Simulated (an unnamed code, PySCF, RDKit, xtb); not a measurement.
# Which structure has the formula CH2BFI+?

Given the formula CH2BFI+ (charge +1) and nothing else, which arrangement of the atoms is the most stable in the gas at 298.15 K, and what are its properties?

Plan: many cheap relaxations first (GFN2-xTB), then density-functional screening, relaxation at r2SCAN-D4/def2-SVP, vibrations and a final energy. The numbers are computed, not measured.

9 further runs of the same task are left out: 9 set aside as unsound or not needed.

## (1) Candidates

All bonding patterns within simple valence rules are listed by program: one Lewis structure each, at most two rings and one unusual centre or charged pair. O–O, O–halogen and N–halogen bonds and N–N–N chains are not drawn. That gives 7 candidates.

| label | SMILES | spin |
| --- | --- | --- |
| c245 | F[CH+]BI | singlet |
| c478 | F[B+]CI | singlet |
| c633 | B[C+](F)I | singlet |
| c781 | [BH+][C@H](F)I | singlet |
| c844 | FC[B+]I | singlet |
| c957 | [CH2+]B(F)I | singlet |
| c973 | FB[CH+]I | singlet |

Candidates are built by distance geometry, with a force field where one applies, in up to four conformers (letters a to d). 6 starts with atoms placed at random are added, to find patterns that the rules miss.

## (2) Search with GFN2-xTB

All 15 starts are relaxed the same way. One of them, c844a (enumerated, embedded by distance geometry and UFF), in full:

File start.xyz:

```xyz
6
c844a
C     -1.495181     1.447347     0.996470
B     -1.858496     0.451577    -0.012819
F     -2.305435     2.550237     1.326221
I     -2.594014    -0.276356    -1.364817
H     -0.525731     1.798467     0.718432
H     -1.420274     0.772898     1.904307
```

On the command line:

```
$ xtb start.xyz --gfn 2 --opt --chrg 1
```

What it wrote (excerpt; [...] marks lines left out):

```text
* xtb version 6.7.1
[...]
          :  # basis functions                  24          :
[...]
          :  # electrons                        22          :
[...]
          :  Hamiltonian                  GFN2-xTB          :
[...]
          :  net charge                          1          :
          :  unpaired electrons                  0          :
[...]
   *** convergence criteria satisfied after 14 iterations ***
[...]
   *** GEOMETRY OPTIMIZATION CONVERGED AFTER 12 ITERATIONS ***
[...]
   *** convergence criteria satisfied after 3 iterations ***
[...]
         ::                     SUMMARY                     ::
         :::::::::::::::::::::::::::::::::::::::::::::::::::::
         :: total energy             -12.421800611951 Eh    ::
         :: gradient norm              0.000521616213 Eh/a0 ::
         :: HOMO-LUMO gap              2.831837168406 eV    ::
         ::.................................................::
         :: SCC energy               -12.503351069705 Eh    ::
         :: -> isotropic ES            0.151759302338 Eh    ::
         :: -> anisotropic ES         -0.003341235803 Eh    ::
         :: -> anisotropic XC         -0.005716564446 Eh    ::
         :: -> dispersion             -0.002516778790 Eh    ::
         :: repulsion energy           0.081550457754 Eh    ::
         :: add. restraining           0.000000000000 Eh    ::
         :: total charge               1.000000000000 e     ::
         :::::::::::::::::::::::::::::::::::::::::::::::::::::
[...]
        11        2.0000           -0.6679168             -18.1749 (HOMO)
        12                         -0.5638487             -15.3431 (LUMO)
[...]
     #   Z          covCN         q      C6AA      α(0)
     1   6          3.533     0.027    21.274     6.774
     2   5          1.797     0.399    32.686    12.045
     3   9          0.784    -0.160    10.835     3.888
     4  53          0.894     0.341   347.816    32.195
     5   1          0.922     0.196     1.117     1.653
     6   1          0.922     0.196     1.117     1.653
[...]
     #   Z sym  total        # sym  WBO       # sym  WBO       # sym  WBO
 ---------------------------------------------------------------------------
     1   6      3.915 --     2      1.211     3      0.954     5      0.859
                             6      0.858
     2   5      3.294 --     4      1.882     1      1.211
     3   9      1.078 --     1      0.954
     4  53      1.986 --     2      1.882
     5   1      0.961 --     1      0.859
     6   1      0.961 --     1      0.858
 ---------------------------------------------------------------------------
[...]
molecular dipole:
                 x           y           z       tot (Debye)
 q only:       -3.274       0.455      -0.364
   full:       -3.239       0.340      -0.434       8.351
molecular quadrupole (traceless):
[...]
          | TOTAL ENERGY              -12.421800611951 Eh   |
          | GRADIENT NORM               0.000521616213 Eh/α |
          | HOMO-LUMO GAP               2.831837168406 eV   |
           -------------------------------------------------
[...]
```

## (3) The minima found

14 of the 15 relaxations converged; 3 ended on a minimum already found. 11 distinct structures remain:

| label | start | SMILES after | spin | energy (kcal/mol) | note |
| --- | --- | --- | --- | --- | --- |
| c957a | drawn | [F][B]1[CH2][I]1 ‡ | singlet | 0.0 | bonds changed |
| c844a | drawn | FC[B+]I | singlet | 23.3 |  |
| c317 | random | [F][B][CH][IH] ‡ | singlet | 28.2 |  |
| c973a | drawn | FB[CH+]I | singlet | 28.3 |  |
| c973b | drawn | FB[CH+]I | singlet | 33.9 |  |
| c597 | random and drawn | [F][CH]1[BH][I]1 ‡ | singlet | 35.9 |  |
| c245b | drawn | F[CH+]BI | singlet | 40.7 |  |
| c633a | drawn | B[C+](F)I | singlet | 52.4 |  |
| c755 | random | [FH][CH][B][I] ‡ | singlet | 70.2 |  |
| c085 | random | [CH][F][BH][I] ‡ | singlet | 110.0 |  |
| c423 | random | [BH][C][IH][F] ‡ | singlet | 125.1 |  |

‡ marks the bonded skeleton alone, with all bonds drawn single: no Lewis structure was assigned that passes a check against the bond lengths.

## (4) Single points on the low minima

A choice of the minima (the low ones first, few conformers of a pattern, up to a cap) and the lowest that fell apart get a single point at r2SCAN-D4/def2-SVP on the tight-binding geometry, and one at HF/STO-3G for comparison. The lowest singlets are also tried as triplets at the same geometry (label ending in t). The first, c957a:

File input.yaml:

```yaml
basis:
  gaussian:
    orbitals: def2-SVP
crystal:
  periodic: [false, false, false]
  atoms:
    - {symbol: C, position_ang: [-1.347108, 1.666299, 0.459604]}
    - {symbol: B, position_ang: [-2.385179, 0.742266, 1.040322]}
    - {symbol: F, position_ang: [-3.363593, 0.375471, 1.730226]}
    - {symbol: I, position_ang: [-1.076668, -0.395263, -0.345818]}
    - {symbol: H, position_ang: [-1.576084, 2.360216, -0.348616]}
    - {symbol: H, position_ang: [-0.463629, 1.971880, 1.019491]}
hamiltonian:
  xc: r2scan
  dispersion: d4
scf:
  lower_state_search: "off"
total_charge: 1
```

On the command line:

```
$ dft run input.yaml --threads 1 --pin off --max-ram 2610MiB --events-out events.jsonl --progress --plain --runs-dir runs
```

What it wrote (excerpt; [...] marks lines left out):

```text
Warning: RAYON_NUM_THREADS=1 ignored (pool sized by the plan → 1); use --threads N
Functional definition: r2SCAN
  name "r2SCAN"
[...]
892 factors; their error is unknown
[...]
mean field -12553.65251678 eV, -461.3382208202 hartree, gradient 8.4e-6 eV, S^2 0.000000; 0 other end points of the search recorded, 0 dependent functions left out
reference -12553.65252443 eV, -461.3382211017 hartree; 23, 23 occupied and 55, 55 virtual orbitals, 892 factors
Total energy: -12553.67674181 eV, -461.3391110736 hartree
Checks for a lower state left out: stability, starts, cluster_reference, orbital_swaps, neighbouring_geometries, increment
```

It took 2.3 s on 1 thread of Arm Neoverse V1, shared host.

Relative energies in kcal/mol, each column from its lowest structure that stays in one piece:

| label | SMILES | spin | GFN2-xTB | HF/STO-3G | r2SCAN-D4/def2-SVP |
| --- | --- | --- | --- | --- | --- |
| c957a | [F][B]1[CH2][I]1 ‡ | singlet | 0.0 | 0.0 | 0.0 |
| c973a | FB[CH+]I | singlet | 28.3 | 32.4 | 35.0 |
| c844a | FC[B+]I | singlet | 23.3 | 42.1 | 41.4 |
| c317 | [F][B][CH][IH] ‡ | singlet | 28.2 | 62.3 | 49.7 |
| c973at | FB[CH+]I | triplet | – | – | 68.3 |
| c957at | [F][B]1[CH2][I]1 ‡ | triplet | – | – | 93.8 |
| c844at | FC[B+]I | triplet | – | – | 130.3 |

‡ marks the bonded skeleton alone, with all bonds drawn single: no Lewis structure was assigned that passes a check against the bond lengths.

## (5) Refinement at r2SCAN-D4/def2-SVP

3 candidates are relaxed at r2SCAN-D4/def2-SVP (chosen among the lowest in one piece). The first, c957a:

input.yaml: that of step 4 with these lines changed.

```diff
@@ -1,4 +1 @@
-basis:
-  gaussian:
-    orbitals: def2-SVP
 crystal:
@@ -12,2 +9,6 @@
     - {symbol: H, position_ang: [-0.463629, 1.971880, 1.019491]}
+basis:
+  gaussian:
+    orbitals: def2-SVP
+total_charge: 1
 hamiltonian:
@@ -16,3 +17,4 @@
 scf:
-  lower_state_search: "off"
-total_charge: 1
+  lower_state_search: off
+relax:
+  f_tol: 0.003
```

On the command line:

```
$ dft run input.yaml --threads 1 --pin off --max-ram 2610MiB --events-out events.jsonl --progress --plain --runs-dir runs
```

What it wrote (excerpt; [...] marks lines left out):

```text
Warning: RAYON_NUM_THREADS=1 ignored (pool sized by the plan → 1); use --threads N
[...]
Functional definition: r2SCAN
  name "r2SCAN"
[...]
892 factors; their error is unknown
[...]
mean field -12553.65251669 eV, -461.3382208171 hartree, gradient 1.7e-6 eV, S^2 0.000000; 0 other end points of the search recorded, 0 dependent functions left out
[...]
reference -12553.65252435 eV, -461.3382210985 hartree; 23, 23 occupied and 55, 55 virtual orbitals, 892 factors
relax step   1: F+E_penalty+E_count = -12553.67673406 eV  Δ(F+E_penalty+E_count) = +0.000e0 eV  max|allowed force component| = 6.703e-1 eV/Å  Δτ_max = 0.0000 Å  (17 SCF iters, accepted)
[...]
relax step   7: F+E_penalty+E_count = -12553.71358517 eV  Δ(F+E_penalty+E_count) = -1.416e-4 eV  max|allowed force component| = 7.023e-3 eV/Å  Δτ_max = 0.0032 Å  (23 SCF iters, accepted)
[...]
relax step   8: F+E_penalty+E_count = -12553.71358615 eV  Δ(F+E_penalty+E_count) = -9.774e-7 eV  max|allowed force component| = 8.528e-4 eV/Å  Δτ_max = 0.0001 Å  (13 SCF iters, accepted)
Total energy: -12553.71359379 eV, -461.3404653591 hartree
Atom 0 at    -1.354365     1.685374     0.470637 Å, force    -0.000297    -0.000853    -0.000005 eV/Å
Atom 1 at    -2.371216     0.728060     1.024762 Å, force     0.000112    -0.000183    -0.000146 eV/Å
Atom 2 at    -3.365124     0.408117     1.741269 Å, force     0.000054     0.000096    -0.000018 eV/Å
Atom 3 at    -1.057107    -0.423251    -0.369697 Å, force    -0.000152     0.000548     0.000286 eV/Å
Atom 4 at    -1.604397     2.361329    -0.360254 Å, force    -0.000069     0.000272    -0.000310 eV/Å
Atom 5 at    -0.460052     1.961239     1.048490 Å, force     0.000352     0.000119     0.000193 eV/Å
Dipole moment:    -0.012950     0.644417     0.193538 e Å
Checks for a lower state left out: stability, starts, cluster_reference, orbital_swaps, neighbouring_geometries, increment
```

Wall time 25 s (1 thread of Arm Neoverse V1, shared host).

Energy change by step (eV): 0.0000, -0.0311, -0.0332, -0.0354, -0.0358, -0.0367, -0.0369, -0.0369.

After the run. Bond lengths: C1–B2 1.502 Å, B2–F3 1.266 Å, C1–I4 2.289 Å, B2–I4 2.235 Å, C1–H5 1.100 Å, C1–H6 1.100 Å. Angles: C1–B2–F3 154.3°, C1–B2–I4 72.6°, F3–B2–I4 133.2°, B2–C1–I4 68.7°, C1–I4–B2 38.8°, B2–C1–H5 121.1°, B2–C1–H6 121.1°, I4–C1–H5 108.6°, I4–C1–H6 108.6°, H5–C1–H6 115.3°.

## (6) Ranking at r2SCAN-D4/def2-SVP

| label | spin | r2SCAN-D4/def2-SVP (kcal/mol) | r2SCAN-D4/def2-SVP, relaxed (kcal/mol) | time |
| --- | --- | --- | --- | --- |
| c957a | singlet | 0.0 | 0.0 | 25 s |
| c973a | singlet | 35.0 | 34.2 | 35 s |
| c844a | singlet | 41.4 | 40.6 | 23 s |

c957a: Bond lengths: C1–B2 1.502 Å, B2–F3 1.266 Å, C1–I4 2.289 Å, B2–I4 2.235 Å, C1–H5 1.100 Å, C1–H6 1.100 Å. Angles: C1–B2–F3 154.3°, C1–B2–I4 72.6°, F3–B2–I4 133.2°, B2–C1–I4 68.7°, C1–I4–B2 38.8°, B2–C1–H5 121.1°, B2–C1–H6 121.1°, I4–C1–H5 108.6°, I4–C1–H6 108.6°, H5–C1–H6 115.3°.

c973a: Bond lengths: C1–B2 1.580 Å, B2–F3 1.296 Å, C1–I4 1.978 Å, B2–H5 1.213 Å, C1–H6 1.105 Å. Angles: C1–B2–F3 121.7°, B2–C1–I4 122.3°, C1–B2–H5 114.5°, F3–B2–H5 123.8°, B2–C1–H6 122.2°, I4–C1–H6 115.1°.

c844a: Bond lengths: C1–B2 1.533 Å, C1–F3 1.372 Å, B2–I4 1.963 Å, C1–H5 1.111 Å, C1–H6 1.111 Å. Angles: C1–B2–I4 176.3°, B2–C1–F3 106.5°, B2–C1–H5 110.6°, B2–C1–H6 110.6°, F3–C1–H5 111.2°, F3–C1–H6 111.2°, H5–C1–H6 106.7°.

## (7) Harmonic analysis of the finalists

The lowest few in one piece go on as finalists. Harmonic vibrations at r2SCAN-D4/def2-SVP test each finalist and give the zero-point energy and the thermal terms. The first, c957a:

File input.yaml:

```yaml
crystal:
  periodic: [false, false, false]
  atoms:
    - symbol: C
      position_ang: [-1.354365, 1.685374, 0.470637]
    - symbol: B
      position_ang: [-2.371216, 0.728060, 1.024762]
    - symbol: F
      position_ang: [-3.365124, 0.408117, 1.741269]
    - symbol: I
      position_ang: [-1.057107, -0.423251, -0.369697]
    - symbol: H
      position_ang: [-1.604397, 2.361329, -0.360254]
    - symbol: H
      position_ang: [-0.460052, 1.961239, 1.048490]
basis:
  gaussian:
    orbitals: def2-SVP
phonons: {}
total_charge: 1
hamiltonian:
  xc: r2scan
  dispersion: d4
scf:
  lower_state_search: off
```

On the command line:

```
$ dft run input.yaml --threads 1 --pin off --max-ram 2610MiB --events-out events.jsonl --progress --plain --runs-dir runs
```

What it wrote (excerpt; [...] marks lines left out):

```text
Warning: RAYON_NUM_THREADS=1 ignored (pool sized by the plan → 1); use --threads N
Functional definition: r2SCAN
  name "r2SCAN"
[...]
892 factors; their error is unknown
[...]
mean field -12553.68941994 eV, -461.3395769865 hartree, gradient 2.2e-6 eV, S^2 0.000000; 0 other end points of the search recorded, 0 dependent functions left out
[...]
reference -12553.68942759 eV, -461.3395772676 hartree; 23, 23 occupied and 55, 55 virtual orbitals, 892 factors
[...]
892 factors; their error is unknown
mean field -12553.68928177 eV, -461.3395719087 hartree, gradient 1.3e-6 eV, S^2 0.000000; 0 other end points of the search recorded, 0 dependent functions left out
[...]
reference -12553.68928942 eV, -461.3395721899 hartree; 23, 23 occupied and 55, 55 virtual orbitals, 892 factors
[...]
892 factors; their error is unknown
[...]
reference -12553.68939062 eV, -461.3395759090 hartree; 23, 23 occupied and 55, 55 virtual orbitals, 892 factors
Total energy: -12553.71360216 eV, -461.3404656665 hartree
Atom 0 at    -1.354365     1.685374     0.470637 Å, force    -0.000309    -0.000843     0.000015 eV/Å
Atom 1 at    -2.371216     0.728060     1.024762 Å, force     0.000067    -0.000116    -0.000097 eV/Å
Atom 2 at    -3.365124     0.408117     1.741269 Å, force     0.000174     0.000052    -0.000125 eV/Å
Atom 3 at    -1.057107    -0.423251    -0.369697 Å, force    -0.000210     0.000520     0.000326 eV/Å
Atom 4 at    -1.604397     2.361329    -0.360254 Å, force    -0.000069     0.000268    -0.000306 eV/Å
Atom 5 at    -0.460052     1.961239     1.048490 Å, force     0.000347     0.000118     0.000188 eV/Å
Dipole moment:    -0.012949     0.644417     0.193538 e Å
Vibrations: 222.25 320.94 372.24 453.05 762.21 827.54 842.78 1006.66 1349.02 1679.60 3105.16 3215.10 cm⁻¹, zero-point energy 0.877596 eV
Checks for a lower state left out: stability, starts, cluster_reference, orbital_swaps, neighbouring_geometries, increment
```

Wall time 86 s (1 thread of Arm Neoverse V1, shared host).

## (8) Thermal terms of the finalists

At 298.15 K and 1 atm, ideal gas, rigid rotor and harmonic oscillator:

| label | SMILES | spin | point group | lowest mode (cm⁻¹) | zero-point (kcal/mol) | G − E (kcal/mol) |
| --- | --- | --- | --- | --- | --- | --- |
| c957a | [F][B]1[CH2][I]1 ‡ | singlet | Cs | 222 | 20.2 | 1.8 |
| c973a | FB[CH+]I | singlet | C1 | 76 | 18.6 | -0.9 |
| c844a | FC[B+]I | singlet | Cs | 81 | 20.3 | 1.4 |

Chiral structures get −RT ln 2 for their mirror image.

‡ marks the bonded skeleton alone, with all bonds drawn single: no Lewis structure was assigned that passes a check against the bond lengths.

## (9) Last filter: a higher level

Single points at CCSD(T)/def2-TZVP on the refined geometries decide the order.

c957a, CCSD(T)/def2-TZVP:

File input.yaml:

```yaml
crystal:
  periodic: [false, false, false]
  atoms:
    - {symbol: C, position_ang: [-1.354365, 1.685374, 0.470637]}
    - {symbol: B, position_ang: [-2.371216, 0.728060, 1.024762]}
    - {symbol: F, position_ang: [-3.365124, 0.408117, 1.741269]}
    - {symbol: I, position_ang: [-1.057107, -0.423251, -0.369697]}
    - {symbol: H, position_ang: [-1.604397, 2.361329, -0.360254]}
    - {symbol: H, position_ang: [-0.460052, 1.961239, 1.048490]}
basis:
  gaussian:
    orbitals: def2-TZVP
total_charge: 1
magnetization:
  spin_polarized: false
correlation:
  method: ccsd_t
  frozen_orbitals: {H: 0, B: 1, I: 4, C: 1, F: 1}
```

On the command line:

```
$ dft run input.yaml --threads 1 --pin off --max-ram 2610MiB --events-out events.jsonl --progress --plain --runs-dir runs
```

What it wrote (excerpt; [...] marks lines left out):

```text
Warning: RAYON_NUM_THREADS=1 ignored (pool sized by the plan → 1); use --threads N
Functional definition: HF
  name "HF"
[...]
1183 factors; integrals over basis functions are off by at most 1.1e-3 eV
[...]
mean field -12507.25452745 eV, -459.6331261622 hartree, gradient 1.7e-6 eV, S^2 0.000000; 0 other end points of the search recorded, 0 dependent functions left out
7 core orbitals not correlated: weight in the atoms' cores, before any rotation towards them, 1.000 or more for the frozen orbitals, at most 0.000 for the correlated occupied ones
reference -12507.25452745 eV, -459.6331261622 hartree; 16, 16 occupied and 132, 132 virtual orbitals, 1183 factors
second order -26.84648680 eV of doubles, -0.00000000 eV of singles
cycle   1  -25.60576390 eV  change     1.2e0 eV  update   1.2e-1
[...]
cycle  10  -26.35955046 eV  change   -4.3e-6 eV  update   2.5e-5
perturbative correction -0.86477508 eV, -0.0317798980 hartree
Total energy: -12534.47885299 eV, -460.6336016724 hartree
```

Wall time 1.7 min (1 thread of Arm Neoverse V1, shared host); peak memory 1.3 GiB.

## (10) c973a at CCSD(T)/def2-TZVP

File input.yaml:

```yaml
crystal:
  periodic: [false, false, false]
  atoms:
    - symbol: C
      position_ang: [-1.387276, 0.486237, 0.498157]
    - symbol: B
      position_ang: [-2.104738, 1.814705, 0.964669]
    - symbol: F
      position_ang: [-1.440759, 2.803162, 1.476156]
    - symbol: I
      position_ang: [-0.515948, 0.320464, -1.270385]
    - symbol: H
      position_ang: [-3.304005, 1.827662, 0.785855]
    - symbol: H
      position_ang: [-1.445653, -0.450257, 1.080831]
basis:
  gaussian: {orbitals: def2-TZVP}
total_charge: 1
correlation: {method: ccsd_t, frozen_orbitals: {H: 0, B: 1, I: 4, C: 1, F: 1}}
```

On the command line:

```
$ dft run input.yaml --threads 1 --pin off --max-ram 2610MiB --events-out events.jsonl --progress --plain --runs-dir runs
```

What it wrote (excerpt; [...] marks lines left out):

```text
Warning: RAYON_NUM_THREADS=1 ignored (pool sized by the plan → 1); use --threads N
Functional definition: HF
  name "HF"
[...]
1188 factors; integrals over basis functions are off by at most 1.2e-3 eV
[...]
mean field -12506.12187473 eV, -459.5915019424 hartree, gradient 1.4e-6 eV, S^2 0.000000; 3 other end points of the search recorded, 0 dependent functions left out
7 core orbitals not correlated: weight in the atoms' cores, before any rotation towards them, 1.000 or more for the frozen orbitals, at most 0.000 for the correlated occupied ones
reference -12506.12187473 eV, -459.5915019424 hartree; 16, 16 occupied and 132, 132 virtual orbitals, 1188 factors
second order -26.43525236 eV of doubles, -0.00000000 eV of singles
cycle   1  -25.32730479 eV  change     1.1e0 eV  update   1.5e-1
[...]
cycle  13  -26.20319129 eV  change    7.5e-6 eV  update   1.6e-5
perturbative correction -0.87405101 eV, -0.0321207821 hartree
Total energy: -12533.19911703 eV, -460.5865722433 hartree
```

It took 2 min on 1 thread of Arm Neoverse V1, shared host; peak memory 1.3 GiB.

## (11) Free energies and the winner

Energies in kcal/mol from c957a; G adds the thermal terms to the CCSD(T)/def2-TZVP energy. The columns left of the relaxed level are at the tight-binding geometries.

| label | SMILES | spin | GFN2-xTB | HF/STO-3G | r2SCAN-D4/def2-SVP | r2SCAN-D4/def2-SVP, relaxed | HF/def2-TZVP | MP2/def2-TZVP | CCSD(T)/def2-TZVP | G | share at equilibrium | T1 |
| --- | --- | --- | --- | --- | --- | --- | --- | --- | --- | --- | --- | --- |
| c957a | [F][B]1[CH2][I]1 ‡ | singlet | 0.0 | 0.0 | 0.0 | 0.0 | 0.0 | 0.0 | 0.0 | 0.0 | 100.0 % | 0.014 |
| c973a | FB[CH+]I | singlet | 28.3 | 32.4 | 35.0 | 34.2 | 26.1 | 35.6 | 29.5 | 26.8 | < 0.1 % | 0.025 |
| c844a | FC[B+]I | singlet | 23.3 | 42.1 | 41.4 | 40.6 | 35.1 | 40.5 | 38.1 | 37.7 | < 0.1 % | 0.016 |

‡ marks the bonded skeleton alone, with all bonds drawn single: no Lewis structure was assigned that passes a check against the bond lengths.

Lowest found: c957a, `[F][B]1[CH2][I]1` ‡, a singlet of point group Cs. Bond lengths: C1–B2 1.502 Å, B2–F3 1.266 Å, C1–I4 2.289 Å, B2–I4 2.235 Å, C1–H5 1.100 Å, C1–H6 1.100 Å. Angles: C1–B2–F3 154.3°, C1–B2–I4 72.6°, F3–B2–I4 133.2°, B2–C1–I4 68.7°, C1–I4–B2 38.8°, B2–C1–H5 121.1°, B2–C1–H6 121.1°, I4–C1–H5 108.6°, I4–C1–H6 108.6°, H5–C1–H6 115.3°.

```xyz
6

C    -1.3544    1.6854    0.4706
B    -2.3712    0.7281    1.0248
F    -3.3651    0.4081    1.7413
I    -1.0571   -0.4233   -0.3697
H    -1.6044    2.3613   -0.3603
H    -0.4601    1.9612    1.0485
```

‡ marks the bonded skeleton alone, with all bonds drawn single: no Lewis structure was assigned that passes a check against the bond lengths.

(Continued in part 2 of 2.)
